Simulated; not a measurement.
# CH₅Al₂FOSi: geometry optimisation

The task: find the minimum of CH₅Al₂FOSi nearest to the start.

Computed with an electronic-structure code. Level: RHF/def2-SVP.

## (1) The starting structure

11 atoms, charge 0, spin multiplicity 1.

Atoms are counted from 1 here; the program's logs count them from 0.

Bond lengths: F1–Si2 1.656 Å, Si2–C3 1.891 Å, Si2–Al6 2.475 Å, Si2–H7 1.513 Å, C3–Al4 1.980 Å, C3–H8 1.118 Å, C3–H9 1.110 Å, Al4–O5 1.741 Å, Al4–H10 1.592 Å, O5–Al6 1.746 Å, Al6–H11 1.598 Å. Angles: F1–Si2–C3 112.6°, F1–Si2–Al6 117.4°, F1–Si2–H7 106.6°, C3–Si2–Al6 98.3°, C3–Si2–H7 107.8°, Al6–Si2–H7 113.8°, Si2–C3–Al4 106.4°, Si2–C3–H8 107.6°, Si2–C3–H9 114.7°, Al4–C3–H8 103.4°, Al4–C3–H9 116.7°, H8–C3–H9 107.2°, C3–Al4–O5 110.9°, C3–Al4–H10 129.0°, O5–Al4–H10 120.1°, Al4–O5–Al6 118.9°, Si2–Al6–O5 98.5°, Si2–Al6–H11 140.9° and more.

As a file:

```xyz
11
CH5Al2FOSi
F    -1.8871   -2.1087    0.0372
Si   -0.6236   -1.1394    0.4923
C     0.5348   -0.7342   -0.9461
Al    1.2734    1.0656   -0.5780
O     0.1862    1.9903    0.4199
Al   -1.1572    1.1770    1.1824
H     0.1688   -1.9156    1.5208
H    -0.0969   -0.5740   -1.8541
H     1.2658   -1.5317   -1.1923
H     2.6404    1.7091   -1.0785
H    -2.2392    2.0045    2.0170
```

## (2) Relaxation

Contents of input.yaml:

```yaml
crystal:
  periodic: [false, false, false]
  atoms:
    - { symbol: F, position_ang: [-1.887127, -2.108719, 0.037191] }
    - { symbol: Si, position_ang: [-0.623564, -1.139424, 0.492256] }
    - { symbol: C, position_ang: [0.534751, -0.734158, -0.946086] }
    - { symbol: Al, position_ang: [1.273431, 1.065627, -0.578015] }
    - { symbol: O, position_ang: [0.186245, 1.99026, 0.419933] }
    - { symbol: Al, position_ang: [-1.157163, 1.176967, 1.182377] }
    - { symbol: H, position_ang: [0.168846, -1.915593, 1.520769] }
    - { symbol: H, position_ang: [-0.096939, -0.57398, -1.854113] }
    - { symbol: H, position_ang: [1.265802, -1.531723, -1.19225] }
    - { symbol: H, position_ang: [2.640417, 1.70915, -1.078469] }
    - { symbol: H, position_ang: [-2.239198, 2.004494, 2.017006] }
basis:
  gaussian: { orbitals: def2-SVP }
hamiltonian:
  xc: hf
output:
  forces: true
relax:
  f_tol: 0.003
  max_steps: 120
```

Run with:

```bash
$ dft run input.yaml --threads 1 --pin off --max-ram 2560MiB --backend cpu --events-out ev --progress --plain --runs-dir out
```

What it wrote:

```text
Warning: RAYON_NUM_THREADS=1 ignored (pool sized by the plan → 1); use --threads N
The last accepted step is kept in <dir> (removed where the run ends without a failure and the disk answers)
Engine: dft, aarch64-unknown-linux-gnu
Functional definition: HF
  exchange = exact_x
  correlation = 0
1220 factors; integrals over basis functions are off by at most 4.0e-4 eV
mean field evaluation 1: about -26867.6807 eV, gradient 5.2e1 eV
mean field evaluation 2: about -26867.7188 eV, gradient 5.2e1 eV
mean field evaluation 4: about -26873.7780 eV, gradient 4.6e0 eV
mean field evaluation 8: about -26873.8660 eV, gradient 3.4e-1 eV
mean field -26873.86648620 eV, -987.5963776070 hartree, gradient 2.1e-5 eV, S^2 0.000000; 0 other end points of the search recorded, 0 dependent functions left out
the calculation of the forces begins
reference -26873.86648620 eV, -987.5963776070 hartree; 34, 34 occupied and 87, 87 virtual orbitals, 1220 factors
relax step   1: F+E_penalty+E_count = -26873.86648620 eV  Δ(F+E_penalty+E_count) = +0.000e0 eV  max|allowed force component| = 1.285e0 eV/Å  Δτ_max = 0.0000 Å  (38 SCF iters, accepted)
these checks for a lower state are left out or cut short: starts, cluster_reference, orbital_swaps, neighbouring_geometries, increment
1220 factors; integrals over basis functions are off by at most 3.9e-4 eV
mean field evaluation 16: about -26873.9362 eV, gradient 4.8e-1 eV
mean field -26873.93661309 eV, -987.5989547227 hartree, gradient 4.5e-5 eV, S^2 0.000000; 0 other end points of the search recorded, 0 dependent functions left out
the calculation of the forces begins
reference -26873.93661309 eV, -987.5989547227 hartree; 34, 34 occupied and 87, 87 virtual orbitals, 1220 factors
relax step   2: F+E_penalty+E_count = -26873.93661309 eV  Δ(F+E_penalty+E_count) = -7.013e-2 eV  max|allowed force component| = 5.660e-1 eV/Å  Δτ_max = 0.0525 Å  (33 SCF iters, accepted)
these checks for a lower state are left out or cut short: starts, cluster_reference, orbital_swaps, neighbouring_geometries, increment
1220 factors; integrals over basis functions are off by at most 3.8e-4 eV
mean field -26873.93351545 eV, -987.5988408863 hartree, gradient 3.5e-5 eV, S^2 0.000000; 0 other end points of the search recorded, 0 dependent functions left out
the calculation of the forces begins
reference -26873.93351545 eV, -987.5988408863 hartree; 34, 34 occupied and 87, 87 virtual orbitals, 1220 factors
relax step   3: F+E_penalty+E_count = -26873.93351545 eV  Δ(F+E_penalty+E_count) = +3.098e-3 eV  max|allowed force component| = 5.417e-1 eV/Å  Δτ_max = 0.1036 Å  (35 SCF iters, rejected (line search))
these checks for a lower state are left out or cut short: starts, cluster_reference, orbital_swaps, neighbouring_geometries, increment
1220 factors; integrals over basis functions are off by at most 3.8e-4 eV
mean field evaluation 32: about -26873.9528 eV, gradient 3.6e-3 eV
mean field -26873.95284154 eV, -987.5995511071 hartree, gradient 4.2e-5 eV, S^2 0.000000; 0 other end points of the search recorded, 0 dependent functions left out
the calculation of the forces begins
reference -26873.95284154 eV, -987.5995511071 hartree; 34, 34 occupied and 87, 87 virtual orbitals, 1220 factors
relax step   4: F+E_penalty+E_count = -26873.95284154 eV  Δ(F+E_penalty+E_count) = -1.623e-2 eV  max|allowed force component| = 2.299e-1 eV/Å  Δτ_max = 0.0518 Å  (33 SCF iters, accepted)
these checks for a lower state are left out or cut short: starts, cluster_reference, orbital_swaps, neighbouring_geometries, increment
1220 factors; integrals over basis functions are off by at most 3.7e-4 eV
mean field -26873.94300757 eV, -987.5991897152 hartree, gradient 4.2e-5 eV, S^2 0.000000; 0 other end points of the search recorded, 0 dependent functions left out
the calculation of the forces begins
reference -26873.94300757 eV, -987.5991897152 hartree; 34, 34 occupied and 87, 87 virtual orbitals, 1220 factors
relax step   5: F+E_penalty+E_count = -26873.94300757 eV  Δ(F+E_penalty+E_count) = +9.834e-3 eV  max|allowed force component| = 2.119e-1 eV/Å  Δτ_max = 0.1000 Å  (34 SCF iters, rejected (line search))
these checks for a lower state are left out or cut short: starts, cluster_reference, orbital_swaps, neighbouring_geometries, increment
1220 factors; integrals over basis functions are off by at most 3.7e-4 eV
mean field -26873.95800680 eV, -987.5997409271 hartree, gradient 4.2e-5 eV, S^2 0.000000; 0 other end points of the search recorded, 0 dependent functions left out
the calculation of the forces begins
reference -26873.95800680 eV, -987.5997409271 hartree; 34, 34 occupied and 87, 87 virtual orbitals, 1220 factors
relax step   6: F+E_penalty+E_count = -26873.95800680 eV  Δ(F+E_penalty+E_count) = -5.165e-3 eV  max|allowed force component| = 1.612e-1 eV/Å  Δτ_max = 0.0436 Å  (35 SCF iters, accepted)
these checks for a lower state are left out or cut short: starts, cluster_reference, orbital_swaps, neighbouring_geometries, increment
1220 factors; integrals over basis functions are off by at most 3.6e-4 eV
mean field -26873.95821167 eV, -987.5997484557 hartree, gradient 4.2e-5 eV, S^2 0.000000; 0 other end points of the search recorded, 0 dependent functions left out
the calculation of the forces begins
reference -26873.95821167 eV, -987.5997484557 hartree; 34, 34 occupied and 87, 87 virtual orbitals, 1220 factors
relax step   7: F+E_penalty+E_count = -26873.95821167 eV  Δ(F+E_penalty+E_count) = -2.049e-4 eV  max|allowed force component| = 1.357e-1 eV/Å  Δτ_max = 0.0500 Å  (35 SCF iters, accepted)
these checks for a lower state are left out or cut short: starts, cluster_reference, orbital_swaps, neighbouring_geometries, increment
1220 factors; integrals over basis functions are off by at most 3.6e-4 eV
mean field -26873.96017717 eV, -987.5998206864 hartree, gradient 4.2e-5 eV, S^2 0.000000; 0 other end points of the search recorded, 0 dependent functions left out
the calculation of the forces begins
reference -26873.96017717 eV, -987.5998206864 hartree; 34, 34 occupied and 87, 87 virtual orbitals, 1220 factors
relax step   8: F+E_penalty+E_count = -26873.96017717 eV  Δ(F+E_penalty+E_count) = -1.965e-3 eV  max|allowed force component| = 1.401e-1 eV/Å  Δτ_max = 0.0541 Å  (34 SCF iters, accepted)
these checks for a lower state are left out or cut short: starts, cluster_reference, orbital_swaps, neighbouring_geometries, increment
1220 factors; integrals over basis functions are off by at most 3.5e-4 eV
mean field evaluation 64: about -26873.8952 eV, gradient 6.6e-3 eV
mean field -26873.96274961 eV, -987.5999152221 hartree, gradient 4.2e-5 eV, S^2 0.000000; 0 other end points of the search recorded, 0 dependent functions left out
the calculation of the forces begins
reference -26873.96274961 eV, -987.5999152221 hartree; 34, 34 occupied and 87, 87 virtual orbitals, 1220 factors
relax step   9: F+E_penalty+E_count = -26873.96274961 eV  Δ(F+E_penalty+E_count) = -2.572e-3 eV  max|allowed force component| = 4.776e-2 eV/Å  Δτ_max = 0.0316 Å  (35 SCF iters, accepted)
these checks for a lower state are left out or cut short: starts, cluster_reference, orbital_swaps, neighbouring_geometries, increment
1220 factors; integrals over basis functions are off by at most 3.5e-4 eV
mean field -26873.96286712 eV, -987.5999195404 hartree, gradient 1.9e-5 eV, S^2 0.000000; 0 other end points of the search recorded, 0 dependent functions left out
the calculation of the forces begins
reference -26873.96286712 eV, -987.5999195404 hartree; 34, 34 occupied and 87, 87 virtual orbitals, 1220 factors
relax step  10: F+E_penalty+E_count = -26873.96286712 eV  Δ(F+E_penalty+E_count) = -1.175e-4 eV  max|allowed force component| = 3.049e-2 eV/Å  Δτ_max = 0.0112 Å  (27 SCF iters, accepted)
these checks for a lower state are left out or cut short: starts, cluster_reference, orbital_swaps, neighbouring_geometries, increment
1220 factors; integrals over basis functions are off by at most 3.5e-4 eV
mean field -26873.96303572 eV, -987.5999257361 hartree, gradient 2.2e-5 eV, S^2 0.000000; 0 other end points of the search recorded, 0 dependent functions left out
the calculation of the forces begins
reference -26873.96303572 eV, -987.5999257361 hartree; 34, 34 occupied and 87, 87 virtual orbitals, 1220 factors
relax step  11: F+E_penalty+E_count = -26873.96303572 eV  Δ(F+E_penalty+E_count) = -1.686e-4 eV  max|allowed force component| = 1.055e-2 eV/Å  Δτ_max = 0.0051 Å  (27 SCF iters, accepted)
these checks for a lower state are left out or cut short: starts, cluster_reference, orbital_swaps, neighbouring_geometries, increment
1220 factors; integrals over basis functions are off by at most 3.5e-4 eV
mean field -26873.96305689 eV, -987.5999265143 hartree, gradient 1.5e-5 eV, S^2 0.000000; 0 other end points of the search recorded, 0 dependent functions left out
the calculation of the forces begins
reference -26873.96305689 eV, -987.5999265143 hartree; 34, 34 occupied and 87, 87 virtual orbitals, 1220 factors
relax step  12: F+E_penalty+E_count = -26873.96305689 eV  Δ(F+E_penalty+E_count) = -2.117e-5 eV  max|allowed force component| = 1.952e-2 eV/Å  Δτ_max = 0.0116 Å  (28 SCF iters, accepted)
these checks for a lower state are left out or cut short: starts, cluster_reference, orbital_swaps, neighbouring_geometries, increment
1220 factors; integrals over basis functions are off by at most 3.5e-4 eV
mean field -26873.96310076 eV, -987.5999281264 hartree, gradient 8.4e-6 eV, S^2 0.000000; 0 other end points of the search recorded, 0 dependent functions left out
the calculation of the forces begins
reference -26873.96310076 eV, -987.5999281264 hartree; 34, 34 occupied and 87, 87 virtual orbitals, 1220 factors
relax step  13: F+E_penalty+E_count = -26873.96310076 eV  Δ(F+E_penalty+E_count) = -4.387e-5 eV  max|allowed force component| = 9.495e-3 eV/Å  Δτ_max = 0.0039 Å  (27 SCF iters, accepted)
these checks for a lower state are left out or cut short: starts, cluster_reference, orbital_swaps, neighbouring_geometries, increment
1220 factors; integrals over basis functions are off by at most 3.5e-4 eV
mean field evaluation 96: about -26873.9631 eV, gradient 4.5e-4 eV
mean field -26873.96311025 eV, -987.5999284754 hartree, gradient 2.5e-5 eV, S^2 0.000000; 0 other end points of the search recorded, 0 dependent functions left out
the calculation of the forces begins
reference -26873.96311025 eV, -987.5999284754 hartree; 34, 34 occupied and 87, 87 virtual orbitals, 1220 factors
relax step  14: F+E_penalty+E_count = -26873.96311025 eV  Δ(F+E_penalty+E_count) = -9.496e-6 eV  max|allowed force component| = 1.363e-2 eV/Å  Δτ_max = 0.0110 Å  (26 SCF iters, accepted)
these checks for a lower state are left out or cut short: starts, cluster_reference, orbital_swaps, neighbouring_geometries, increment
1220 factors; integrals over basis functions are off by at most 3.5e-4 eV
mean field -26873.96313346 eV, -987.5999293281 hartree, gradient 2.4e-5 eV, S^2 0.000000; 0 other end points of the search recorded, 0 dependent functions left out
the calculation of the forces begins
reference -26873.96313346 eV, -987.5999293281 hartree; 34, 34 occupied and 87, 87 virtual orbitals, 1220 factors
relax step  15: F+E_penalty+E_count = -26873.96313346 eV  Δ(F+E_penalty+E_count) = -2.320e-5 eV  max|allowed force component| = 4.296e-3 eV/Å  Δτ_max = 0.0027 Å  (26 SCF iters, accepted)
these checks for a lower state are left out or cut short: starts, cluster_reference, orbital_swaps, neighbouring_geometries, increment
1220 factors; integrals over basis functions are off by at most 3.5e-4 eV
mean field -26873.96313856 eV, -987.5999295157 hartree, gradient 2.4e-5 eV, S^2 0.000000; 0 other end points of the search recorded, 0 dependent functions left out
the calculation of the forces begins
reference -26873.96313856 eV, -987.5999295157 hartree; 34, 34 occupied and 87, 87 virtual orbitals, 1220 factors
relax step  16: F+E_penalty+E_count = -26873.96313856 eV  Δ(F+E_penalty+E_count) = -5.104e-6 eV  max|allowed force component| = 3.959e-3 eV/Å  Δτ_max = 0.0028 Å  (26 SCF iters, accepted)
these checks for a lower state are left out or cut short: starts, cluster_reference, orbital_swaps, neighbouring_geometries, increment
1220 factors; integrals over basis functions are off by at most 3.4e-4 eV
mean field -26873.96313588 eV, -987.5999294171 hartree, gradient 1.6e-5 eV, S^2 0.000000; 0 other end points of the search recorded, 0 dependent functions left out
the calculation of the forces begins
reference -26873.96313588 eV, -987.5999294171 hartree; 34, 34 occupied and 87, 87 virtual orbitals, 1220 factors
relax step  17: F+E_penalty+E_count = -26873.96313588 eV  Δ(F+E_penalty+E_count) = +2.684e-6 eV  max|allowed force component| = 6.264e-3 eV/Å  Δτ_max = 0.0034 Å  (26 SCF iters, rejected (line search))
these checks for a lower state are left out or cut short: starts, cluster_reference, orbital_swaps, neighbouring_geometries, increment
1220 factors; integrals over basis functions are off by at most 3.5e-4 eV
mean field -26873.96314024 eV, -987.5999295773 hartree, gradient 6.8e-5 eV, S^2 0.000000; 0 other end points of the search recorded, 0 dependent functions left out
the calculation of the forces begins
reference -26873.96314024 eV, -987.5999295773 hartree; 34, 34 occupied and 87, 87 virtual orbitals, 1220 factors
relax step  18: F+E_penalty+E_count = -26873.96314024 eV  Δ(F+E_penalty+E_count) = -1.677e-6 eV  max|allowed force component| = 2.036e-3 eV/Å  Δτ_max = 0.0016 Å  (23 SCF iters, accepted)
1220 factors; integrals over basis functions are off by at most 3.5e-4 eV
mean field evaluation 128: about -26873.9454 eV, gradient 1.8e0 eV
mean field -26873.96314024 eV, -987.5999295773 hartree, gradient 6.8e-5 eV, S^2 0.000000; 1 other end points of the search recorded, 0 dependent functions left out
the calculation of the forces begins
reference -26873.96314024 eV, -987.5999295773 hartree; 34, 34 occupied and 87, 87 virtual orbitals, 1220 factors
Total energy: -26873.96314024 eV, -987.5999295773 hartree
Atom 0 at    -1.895519    -2.016314    -0.064588 Å, force     0.000381     0.000749     0.000527 eV/Å
Atom 1 at    -0.640998    -1.138035     0.489284 Å, force     0.001520    -0.000504    -0.000436 eV/Å
Atom 2 at     0.576439    -0.732136    -0.896714 Å, force     0.000273     0.000642     0.000824 eV/Å
Atom 3 at     1.260308     1.104365    -0.613799 Å, force    -0.001450     0.000442     0.000137 eV/Å
Atom 4 at     0.182049     1.938199     0.413271 Å, force     0.001597    -0.000436     0.000207 eV/Å
Atom 5 at    -1.130962     1.189688     1.210730 Å, force    -0.002036     0.000561    -0.001282 eV/Å
Atom 6 at     0.032849    -1.982354     1.509455 Å, force    -0.000421    -0.000410     0.000111 eV/Å
Atom 7 at    -0.010988    -0.659577    -1.826440 Å, force     0.000007    -0.000091    -0.000511 eV/Å
Atom 8 at     1.322736    -1.512433    -1.068389 Å, force    -0.000202    -0.000641    -0.000192 eV/Å
Atom 9 at     2.547760     1.773861    -1.214448 Å, force    -0.000200    -0.000155     0.000138 eV/Å
Atom 10 at    -2.178174     1.977638     2.082238 Å, force     0.000531    -0.000157     0.000478 eV/Å
Dipole moment:     0.233054     0.137347     0.000136 e Å
```

It took 79 s on 1 thread of Arm Neoverse V1, shared host; peak memory 0.27 GiB.

Relaxation path: (the energy doesn't fall at every step)

| step | energy from step 1 (eV) | largest force component (eV/Å) |
| --- | --- | --- |
| 1 | 0.0000 | 1.2854 |
| 2 | -0.0701 | 0.5660 |
| 3 | -0.0670 | 0.5417 |
| 4 | -0.0864 | 0.2299 |
| 5 | -0.0765 | 0.2119 |
| 6 | -0.0915 | 0.1612 |
| 7 | -0.0917 | 0.1357 |
| 8 | -0.0937 | 0.1401 |
| 9 | -0.0963 | 0.0478 |
| 10 | -0.0964 | 0.0305 |
| 11 | -0.0966 | 0.0105 |
| 12 | -0.0966 | 0.0195 |
| 13 | -0.0966 | 0.0095 |
| 14 | -0.0966 | 0.0136 |
| 15 | -0.0966 | 0.0043 |
| 16 | -0.0967 | 0.0040 |
| 17 | -0.0966 | 0.0063 |
| 18 | -0.0967 | 0.0020 |

Bonds that changed most:

| bond | before (Å) | after (Å) | change (Å) |
| --- | --- | --- | --- |
| O5–Al6 | 1.746 | 1.709 | -0.037 |
| Al4–O5 | 1.741 | 1.707 | -0.035 |
| F1–Si2 | 1.656 | 1.628 | -0.028 |
| Si2–H7 | 1.513 | 1.486 | -0.027 |
| Al6–H11 | 1.598 | 1.574 | -0.024 |
| Al4–H10 | 1.592 | 1.571 | -0.021 |
| C3–H9 | 1.110 | 1.093 | -0.016 |
| C3–H8 | 1.118 | 1.102 | -0.016 |

## (3) Summary of results

| quantity | value |
| --- | --- |
| energy gained | 0.0967 eV |
| root mean square move | 0.108 Å |
| dipole moment | 1.30 D |

What this shows: Bond lengths: F1–Si2 1.628 Å, Si2–C3 1.889 Å, Si2–Al6 2.486 Å, Si2–H7 1.486 Å, C3–Al4 1.980 Å, C3–H8 1.102 Å, C3–H9 1.093 Å, Al4–O5 1.707 Å, Al4–H10 1.571 Å, O5–Al6 1.709 Å, Al6–H11 1.574 Å. Angles: F1–Si2–C3 111.3°, F1–Si2–Al6 116.9°, F1–Si2–H7 106.0°, C3–Si2–Al6 98.0°, C3–Si2–H7 109.5°, Al6–Si2–H7 115.0°, Si2–C3–Al4 108.5°, Si2–C3–H8 106.8°, Si2–C3–H9 113.7°, Al4–C3–H8 104.1°, Al4–C3–H9 116.7°, H8–C3–H9 106.2°, C3–Al4–O5 108.7°, C3–Al4–H10 128.6°, O5–Al4–H10 122.7°, Al4–O5–Al6 123.5°, Si2–Al6–O5 97.1°, Si2–Al6–H11 139.5° and more. No frequencies were computed here.
